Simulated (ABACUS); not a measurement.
WAu:

```
CELL_PARAMETERS angstrom
0.00000 2.74798 2.74798
2.74798 0.00000 2.74798
2.74798 2.74798 0.00000
ATOMIC_POSITIONS crystal
W 0.00000 0.00000 0.00000
Au 0.75000 0.75000 0.75000
```

The cell was built by a generator and needn't be a form met in nature.

| Quantity | Value |
| --- | --- |
| Program | ABACUS 3.10.1 |
| Task | single point |
| Functional | PBE |
| Potentials or basis | PseudoDojo NC SR 0.4.1 PBE standard |
| Cutoff | 1034 eV |
| Density cutoff | 4136 eV |
| Basis | plane waves |
| k mesh | 8 × 8 × 8 |
| Occupations | fermi-dirac, width 0.05 eV |
| Spin | no spin polarisation |

On this cell: pressure 32.7 GPa; largest force zero by symmetry; band gap on the k mesh none (metal or under the smearing width).

The same run follows on a disturbed copy (atoms moved at random, drawn with an rms of 0.05 Å):

```
W Au
1.0
     0.00000    2.74798    2.74798
     2.74798    0.00000    2.74798
     2.74798    2.74798    0.00000
W Au
1 1
Direct
  0.00387 0.99702 0.99291
  0.73836 0.75130 0.75806
```

Problem. What does the disturbed cell give?

Solution. The energy (extrapolated to zero smearing) moves by +20.6 meV/atom; pressure 33.0 GPa; largest force 1.334 eV/Å; band gap on the k mesh none (metal or under the smearing width).

Forces in eV/Å, atoms in the order of the input:
```
W    1.149 -0.115 -0.669
Au  -1.149  0.115  0.669
```

Stress tensor (GPa, compression positive):
```
32.82 -3.74 -0.45
-3.74 33.21  6.45
-0.45  6.45 33.08
```

Caveats: the pressure on the cell as given is tens of GPa (some runs).

Run times: of two timed runs behind this (PBE single point; inputs of 2 atoms), the shorter took 16 s of wall time and the longer 2 min, on 4 MPI ranks of Intel Xeon Platinum 8259CL (Skylake/Cascade Lake). Launch command: `OMP_NUM_THREADS=1 mpirun -np 4 abacus > log`. The hosts were shared with other jobs.
